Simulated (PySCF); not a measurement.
**GeHF (SMILES [F][GeH]): CCSDT/STO-6G**

What is the vertical singlet–triplet gap of GeHF at CCSDT/STO-6G? Input form: a Python script.

Program for the calculation: PySCF 2.14.0.

4 further runs of the same task are left out: 4 set aside as unsound or not needed.

## Step 1: The system as given

GeHF has 3 atoms, charge 0, and is taken as a singlet. SMILES: `[F][GeH]`. The shape is that of a PBE0-D4/def2-TZVP optimisation.

Bond lengths: F1–Ge2 1.757 Å, Ge2–H3 1.609 Å. Angles: F1–Ge2–H3 94.2°.

## Step 2: A single-point energy at CCSDT/STO-6G

Contents of input.py:

```python
from pyscf import gto, scf, cc

mol = gto.Mole()
mol.atom = '''
F      1.270085     1.913537     0.887604
Ge    -1.243251     0.368875    -0.634192
H     -0.047621    -2.405054    -0.278546
'''
mol.unit = 'bohr'
mol.basis = 'sto-6g'
mol.verbose = 4
mol.max_memory = 1860
mol.charge = 0
mol.build()

mf = scf.RHF(mol)
mf.conv_tol = 1e-10
mf.kernel()
if not mf.converged:
    mf = mf.newton().run(mf.mo_coeff, mf.mo_occ)

mycc = cc.CCSDT(mf, frozen=10)
mycc.kernel()
e_final = mycc.e_tot
print('E(%s) = %.9f' % ('CCSDT', e_final))
```

The run is started by

```console
OMP_NUM_THREADS=1 python input.py
```

The log of the run:

```text
PySCF version 2.14.0

[INPUT] num. atoms = 3
[INPUT] num. electrons = 42
[INPUT] charge = 0
[INPUT] spin (= nelec alpha-beta = 2S) = 0
[INPUT] symmetry False subgroup None
[INPUT] Mole.unit = bohr
[INPUT] Symbol           X                Y                Z      unit          X                Y                Z       unit  Magmom
[INPUT]  1 F      0.672100037931   1.012600172652   0.469699809121 AA    1.270085000000   1.913537000000   0.887604000000 Bohr   0.0
[INPUT]  2 Ge    -0.657900096654   0.195200243678  -0.335599953748 AA   -1.243251000000   0.368875000000  -0.634192000000 Bohr   0.0
[INPUT]  3 H     -0.025199947961  -1.272699767832  -0.147400195393 AA   -0.047621000000  -2.405054000000  -0.278546000000 Bohr   0.0

nuclear repulsion = 99.2126421525035
number of shells = 12
number of NR pGTOs = 144
number of NR cGTOs = 24
basis = sto-6g
ecp = {}

[... 39 lines left out ...]
converged SCF energy = -2163.76179236041
[... 16 lines left out ...]
WARN: A large `blksize` is being used, which may cause large memory consumption
[... 12 lines left out ...]
Init t2, MP2 energy = -2163.816092343364  E_corr(MP2) -0.054299982954
[... 18 lines left out ...]
RCCSDT converged
[... 3 lines left out ...]
E(CCSDT) = -2163.840195435
```

Run time: 3.3 s. Hardware: 1 thread of Arm Neoverse N1, shared host; peak memory 0.1 GiB.

## Step 3: The triplet, same level

Contents of run.py:

```python
from pyscf import gto, cc

molecule = gto.M(
    atom='''
F      1.270085     1.913537     0.887604
Ge    -1.243251     0.368875    -0.634192
H     -0.047621    -2.405054    -0.278546
''',
    unit='bohr',
    basis='sto-6g',
    max_memory=1860,
    charge=0,
    verbose=3,
    spin=2,
)

mf = molecule.UHF()
mf.conv_tol = 1e-10
mf.kernel()
if not mf.converged:
    mf = mf.newton().run(mf.mo_coeff, mf.mo_occ)

mycc = cc.CCSDT(mf, frozen=10)
mycc.kernel()
e_tot = mycc.e_tot
print('E = %.10f Eh' % e_tot)
```

The run is started by

```console
OMP_NUM_THREADS=1 python run.py
```

The log of the run:

```text
WARN: HOMO -0.247501508046765 >= LUMO -0.438092214210824

converged SCF energy = -2163.70956890709  <S^2> = 2.0044789  2S+1 = 3.0029845
_make_eris_incore_UCCSDT

WARN: A large `blksize_v_aaa` is being used, which may cause large memory consumption
      for storing contraction intermediates. If memory is sufficient, consider using
      `pyscf.cc.uccsdt_highm.UCCSDT` instead.

WARN: A large `blksize_v_aab` is being used, which may cause large memory consumption
      for storing contraction intermediates. If memory is sufficient, consider using
      `pyscf.cc.uccsdt_highm.UCCSDT` instead.

UCCSDT converged
E(UCCSDT) = -2163.771555829698   E_corr = -0.06198692261132876
E_corr(same-spin) = -0.00803183786280403
E_corr(oppo-spin) = -0.0539550847485247
E = -2163.7715558297 Eh
```

Wall time 5.1 s (1 thread of Arm Neoverse N1, shared host); peak memory 0.12 GiB.

## Step 4: Outcome

At CCSDT/STO-6G, 10 core orbitals frozen:

| quantity | value |
| --- | --- |
| singlet: total energy | -2163.84020 Eh |
| singlet: dipole moment (Hartree–Fock density) | 0.78 D |
| singlet: HOMO energy (Hartree–Fock orbitals) | -6.50 eV |
| singlet: LUMO energy (Hartree–Fock orbitals) | 4.79 eV |
| singlet: HOMO–LUMO gap (Hartree–Fock orbitals) | 11.29 eV |
| singlet: correlation energy (10 core orbitals frozen) | -78.4 mEh |
| singlet: T1 diagnostic | 0.022 |
| triplet: total energy | -2163.77156 Eh |
| triplet: dipole moment (Hartree–Fock density) | 2.26 D |
| triplet: HOMO energy (Hartree–Fock orbitals) (highest over α and β) | -5.09 eV |
| triplet: LUMO energy (Hartree–Fock orbitals) (lowest over α and β) | 3.40 eV |
| triplet: correlation energy (10 core orbitals frozen) | -62.0 mEh |
| triplet: ⟨S²⟩ of the reference determinant | 2.004 |
| triplet: T1 diagnostic | 0.020 |
| vertical energy of the triplet above the singlet | 1.868 eV |

What this shows: At this shape the triplet lies 1.87 eV (180 kJ/mol) above the singlet. In a minimal basis such a difference can be off by several eV, whatever the method. The T1 diagnostic (singlet) of 0.022 is above the customary mark for such species, so a single reference may not serve. Mulliken charges (singlet) of the mean-field density run from -0.33 on F1 to +0.53 on Ge2.
